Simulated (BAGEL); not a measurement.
# RI-MP2/def2-TZVP (density fitting with qzvpp-jkfit) run of AlGeH5 (SMILES [AlH2][GeH3])

What is the energy change on altering one bond length of AlGeH5 at RI-MP2/def2-TZVP (density fitting with qzvpp-jkfit)? 

Program for the calculation: BAGEL 1.2.2.

4 further runs of the same task are left out: 4 that didn't finish. Runs told in other sessions of the task aren't counted.

## 1. The structure to begin with

AlGeH5 has 7 atoms, charge 0, and is taken as a singlet. SMILES: `[AlH2][GeH3]`. The coordinates come from a PBE0-D4/def2-TZVP relaxation.

Bond lengths: Al1–Ge2 2.477 Å, Al1–H3 1.588 Å, Al1–H4 1.588 Å, Ge2–H5 1.541 Å, Ge2–H6 1.544 Å, Ge2–H7 1.541 Å. Angles: Al1–Ge2–H5 113.2°, Al1–Ge2–H6 110.3°, Al1–Ge2–H7 113.1°, Ge2–Al1–H3 120.3°, Ge2–Al1–H4 120.3°, H5–Ge2–H6 106.3°, H5–Ge2–H7 107.2°, H6–Ge2–H7 106.3°, H3–Al1–H4 119.4°.

## 2. A single-point energy at RI-MP2/def2-TZVP (density fitting with qzvpp-jkfit)

The input, input.json:

```json
{ "bagel" : [

{
  "title" : "molecule",
  "basis" : "def2-tzvp.json",
  "df_basis" : "qzvpp-jkfit",
  "angstrom" : true,
  "geometry" : [
    { "atom" : "Al", "xyz" : [   -0.310000,   -1.404200,    0.123800 ] },
    { "atom" : "Ge", "xyz" : [    0.252900,    0.995600,   -0.122800 ] },
    { "atom" : "H", "xyz" : [    0.625200,   -2.362300,    0.977100 ] },
    { "atom" : "H", "xyz" : [   -1.622500,   -1.993300,   -0.547700 ] },
    { "atom" : "H", "xyz" : [   -0.281000,    1.612500,   -1.430100 ] },
    { "atom" : "H", "xyz" : [   -0.371600,    1.813400,    1.028700 ] },
    { "atom" : "H", "xyz" : [    1.768500,    1.270300,   -0.074600 ] }
  ]
},
{ "title" : "hf" },
{ "title" : "mp2", "ncore" : 14 }

]}
```

The basis set def2-TZVP is read from a file made from the Basis Set Exchange's data (not shown).

On the command line:

```
BAGEL_NUM_THREADS=1 BAGEL input.json > input.out
```

Log:

```text
* using 1 threads per process

  ===============================================================
  ===============================================================

  *** Geometry ***

  { "atom" : "Al", "xyz" : [     -0.585815,     -2.653553,      0.233948 ] },
  { "atom" : "Ge", "xyz" : [      0.477912,      1.881411,     -0.232058 ] },
  { "atom" : "H", "xyz" : [      1.181457,     -4.464100,      1.846451 ] },
  { "atom" : "H", "xyz" : [     -3.066081,     -3.766791,     -1.035003 ] },
  { "atom" : "H", "xyz" : [     -0.531013,      3.047183,     -2.702497 ] },
  { "atom" : "H", "xyz" : [     -0.702222,      3.426829,      1.943961 ] },
  { "atom" : "H", "xyz" : [      3.341981,      2.400519,     -0.140974 ] },

  Number of auxiliary basis functions:      484

  Since a DF basis is specified, we compute 2- and 3-index integrals:
    o Being stored without compression. Storage requirement is 0.051 GB

  Number of basis functions:      115
  Number of electrons      :       50

    * METHOD: MOLECULE                             0.27

  *** RHF ***

  === Nuclear Repulsion ===
   147.6890316176

      * DIIS with orbital gradients will be used.

  === RHF iteration (def2-tzvp.json) ===
      0      -2320.13816036          0.00642999           0.10
      1      -2320.17626344          0.00196709           0.11
      2      -2320.17998486          0.00037285           0.11
      3      -2320.18010571          0.00007584           0.11
      4      -2320.18011268          0.00001707           0.10
      5      -2320.18011303          0.00000473           0.12
      6      -2320.18011306          0.00000197           0.11
      7      -2320.18011306          0.00000060           0.10
      8      -2320.18011306          0.00000015           0.10
      9      -2320.18011306          0.00000006           0.10
     10      -2320.18011306          0.00000002           0.10
     11      -2320.18011306          0.00000000           0.12
    * SCF iteration converged.

    * Permanent dipole moment:
           (    0.028363,     0.196510,     0.007534) a.u.

    * METHOD: HF                                   1.58

  *** RHF ***

  === Nuclear Repulsion ===
   147.6890316176

      * DIIS with orbital gradients will be used.

  === RHF iteration (def2-tzvp.json) ===
      0      -2320.18011306          0.00000000           0.10
    * SCF iteration converged.

    * Permanent dipole moment:
           (    0.028363,     0.196511,     0.007534) a.u.

  === DF-MP2 calculation ===

    * freezing 14 orbitals
    * 3-index integral transformation done
    * assembly done

      MP2 correlation energy:   -0.3334412672      0.06

      MP2 total energy:       -2320.5135543295

    * METHOD: MP2                                  0.28

  ===============================================================
```

It took 2.3 s on 1 thread of Arm Neoverse V2, shared host; peak memory 0.16 GiB.

## 3. The distorted shape, same level

The input, input.json:

```json
{ "bagel" : [

{
  "title" : "molecule",
  "basis" : "def2-tzvp.json",
  "df_basis" : "qzvpp-jkfit",
  "angstrom" : true,
  "geometry" : [
    { "atom" : "Al", "xyz" : [      -1.432264,      -0.254456,      -0.900182 ] },
    { "atom" : "Ge", "xyz" : [      -0.869364,       2.145344,      -1.146782 ] },
    { "atom" : "H", "xyz" : [       0.625200,      -2.362300,       0.977100 ] },
    { "atom" : "H", "xyz" : [      -2.744764,      -0.843556,      -1.571682 ] },
    { "atom" : "H", "xyz" : [      -1.403264,       2.762244,      -2.454082 ] },
    { "atom" : "H", "xyz" : [      -1.493864,       2.963144,       0.004718 ] },
    { "atom" : "H", "xyz" : [       0.646236,       2.420044,      -1.098582 ] }
  ]
},

{ "title" : "hf", "charge" : 0 },

{ "title" : "mp2", "charge" : 0, "ncore" : 14 }

]}
```

The basis set def2-TZVP is read from a file made from the Basis Set Exchange's data (not shown).

On the command line:

```
BAGEL_NUM_THREADS=1 BAGEL input.json > input.out
```

Log:

```text
* using 1 threads per process

  ===============================================================
  ===============================================================

  *** Geometry ***

  { "atom" : "Al", "xyz" : [     -2.706587,     -0.480852,     -1.701097 ] },
  { "atom" : "Ge", "xyz" : [     -1.642860,      4.054113,     -2.167104 ] },
  { "atom" : "H", "xyz" : [      1.181457,     -4.464100,      1.846451 ] },
  { "atom" : "H", "xyz" : [     -5.186852,     -1.594090,     -2.970049 ] },
  { "atom" : "H", "xyz" : [     -2.651785,      5.219885,     -4.637543 ] },
  { "atom" : "H", "xyz" : [     -2.822994,      5.599531,      0.008916 ] },
  { "atom" : "H", "xyz" : [      1.221209,      4.573220,     -2.076019 ] },

  Number of auxiliary basis functions:      484

  Since a DF basis is specified, we compute 2- and 3-index integrals:
    o Being stored without compression. Storage requirement is 0.051 GB

  Number of basis functions:      115
  Number of electrons      :       50

    * METHOD: MOLECULE                             0.28

  *** RHF ***

  === Nuclear Repulsion ===
   143.6444978003

      * DIIS with orbital gradients will be used.

  === RHF iteration (def2-tzvp.json) ===
      0      -2319.91858361          0.00773699           0.11
      1      -2319.99813777          0.00335516           0.11
      2      -2320.00960468          0.00104186           0.11
      3      -2320.01101246          0.00023409           0.11
      4      -2320.01106608          0.00009559           0.11
      5      -2320.01107585          0.00001918           0.11
      6      -2320.01107648          0.00000477           0.11
      7      -2320.01107652          0.00000141           0.10
      8      -2320.01107652          0.00000043           0.11
      9      -2320.01107652          0.00000014           0.13
     10      -2320.01107652          0.00000005           0.11
     11      -2320.01107652          0.00000002           0.11
     12      -2320.01107652          0.00000001           0.11
    * SCF iteration converged.

    * Permanent dipole moment:
           (    1.157677,    -1.394243,     1.147520) a.u.

    * METHOD: HF                                   1.80

  *** RHF ***

  === Nuclear Repulsion ===
   143.6444978003

      * DIIS with orbital gradients will be used.

  === RHF iteration (def2-tzvp.json) ===
      0      -2320.01107652          0.00000000           0.10
    * SCF iteration converged.

    * Permanent dipole moment:
           (    1.157677,    -1.394243,     1.147520) a.u.

  === DF-MP2 calculation ===

    * freezing 14 orbitals
    * 3-index integral transformation done
    * assembly done

      MP2 correlation energy:   -0.3456461444      0.05

      MP2 total energy:       -2320.3567226666

    * METHOD: MP2                                  0.28

  ===============================================================
```

Run time: 2.6 s. Hardware: 1 thread of Arm Neoverse V2, shared host; peak memory 0.16 GiB.

## 4. Results

At RI-MP2/def2-TZVP (density fitting with qzvpp-jkfit), 14 core orbitals frozen:

| quantity | value |
| --- | --- |
| first shape: total energy | -2320.51355 Eh |
| first shape: correlation energy (14 core orbitals frozen) | -333.4 mEh |
| distorted shape: total energy | -2320.35672 Eh |
| distorted shape: correlation energy (14 core orbitals frozen) | -345.6 mEh |
| energy change with the Al1–H3 bond stretched from 1.588 to 3.493 Å | 4.268 eV |

In words: One bond (distorted shape) is far stretched, which a spin-restricted single reference describes badly; perturbation theory on it can break down and give far too much correlation. With the Al1–H3 bond stretched from 1.588 to 3.493 Å the energy rises by 4.27 eV (412 kJ/mol). The first shape isn't relaxed at this level, so the change isn't measured from a minimum. A restricted reference can't describe the breaking bond well at this length.
